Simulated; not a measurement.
# Hf4N: a trial structure relaxed

The task: take a trial cell of Hf4N to zero force and stress.

Program: an electronic-structure code. Level of theory: DFT PBE, scalar-relativistic, plane waves, PAW. These are calculated values, not measurements.

**1. The structure to begin with**

It takes space group Pm-3m (No. 221, cubic). The conventional cell has a = 4.361 Å, b = 4.361 Å, c = 4.361 Å, α = 90.00°, β = 90.00°, γ = 90.00°. Around Hf (site symmetry m-3m) lie 6 Hf at 2.18 Å. Hf (site symmetry 4/mmm) has 10 Hf at 2.18 to 3.08 Å and 4 N at 3.08 Å as nearest neighbours. Around N (site symmetry m-3m) lie 12 Hf at 3.08 Å.

As a file:

```
CELL_PARAMETERS angstrom
4.36095 0.00000 0.00000
0.00000 4.36095 0.00000
0.00000 0.00000 4.36095
ATOMIC_POSITIONS crystal
Hf 0.50000 0.50000 0.50000
Hf 0.00000 0.50000 0.50000
Hf 0.50000 0.00000 0.50000
Hf 0.50000 0.50000 0.00000
N 0.00000 0.00000 0.00000
```

The cell is invented: species swapped into a database cell of Mn4N (Pm-3m, No. 221). Lengths come from tabulated atomic sizes and are only a guess.

**2. A first look at the guess**

Contents of input.yaml:

```yaml
crystal:
  lattice:
    - [4.3609537, 0.0, 0.0]
    - [0.0, 4.3609537, 0.0]
    - [0.0, 0.0, 4.3609537]
  atoms:
    - { symbol: Hf, position: [0.5, 0.5, 0.5] }
    - { symbol: Hf, position: [0.0, 0.5, 0.5] }
    - { symbol: Hf, position: [0.5, 0.0, 0.5] }
    - { symbol: Hf, position: [0.5, 0.5, 0.0] }
    - { symbol: "N", position: [0.0, 0.0, 0.0] }
basis:
  ecutwfc: 420
kpoints:
  mp_grid: { grid: [4, 4, 4] }
hamiltonian:
  xc: pbe
scf:
  occupations: { method: gaussian, width: 0.1 }
  lower_state_search: "off"
output:
  forces: true
  stress: true
  eigenvalues: true
```

On the command line:

```console
dft run input.yaml --threads 1 --pin off --max-ram 2560MiB --backend cpu --events-out ev --progress --plain --runs-dir out
```

The log of the run, cut to the lines that bear on the results:

```text
Warning: RAYON_NUM_THREADS=1 ignored (pool sized by the plan → 1); use --threads N
[...]
Pseudopotentials: kind: paw
Pseudopotential: Hf, paw, valence charge 26, recommended cutoff 420 eV (normal), Hf.paw
Pseudopotential: N, paw, valence charge 5, recommended cutoff 420 eV (normal), N.paw
Functional definition: PBE
[...]
Crystal: 5 atoms, lattice volume = 82.936 Å³
Basis set: ecut = 420 eV, 1647 PW (Γ), exchange–correlation on 60×60×60 points (8 copies of the dense FFT grid, shifted against one another)
Bands: 66, of which v1, the nominal top of the filled ones, is band 55 counted from 1 (54 counted from 0)
Symmetry: 48 space group operations
Space group: Pm-3m (ITA 221), of the structure as read, at distance tolerance 4.4e-5 Å
[...]
SCF converged after 10 iterations
Free energy (F): -63250.221601 eV
[...]
E sigma→0 (E₀):  -63250.208519 eV
Entropy (-TS):   -0.026165 eV (-5.233 meV/atom)
Fermi energy:    21.765921 eV
[...]
--- Forces (eV/Å), atoms counted from 1 ---
  atom   1  Hf     0.00000000    -0.00000000    -0.00000000
  atom   2  Hf     0.00000000     0.00000000    -0.00000000
  atom   3  Hf    -0.00000000    -0.00000000     0.00000000
  atom   4  Hf     0.00000000    -0.00000000     0.00000000
  atom   5  N     -0.00000000    -0.00000000    -0.00000000
[...]
--- Stress (GPa, compression-positive) ---
       73.456564      -0.000000       0.000000
        0.000000      73.456564       0.000000
        0.000000       0.000000      73.456564
  P = ⅓ Tr σ = 73.4566 GPa (734.566 kbar)
--- Band table (eV; the first three rows and the last of 10) ---
[...]
```

Run time: 3.4 s. Hardware: 1 thread of Intel Xeon Platinum 8488C (Sapphire Rapids), shared host; peak memory 0.39 GiB.

Read-out: pressure 73.5 GPa, largest force 0.00 eV/Å, gap on this mesh none (metal). A cheap, loose relaxation comes first.

(Continued in part 2 of 3.)
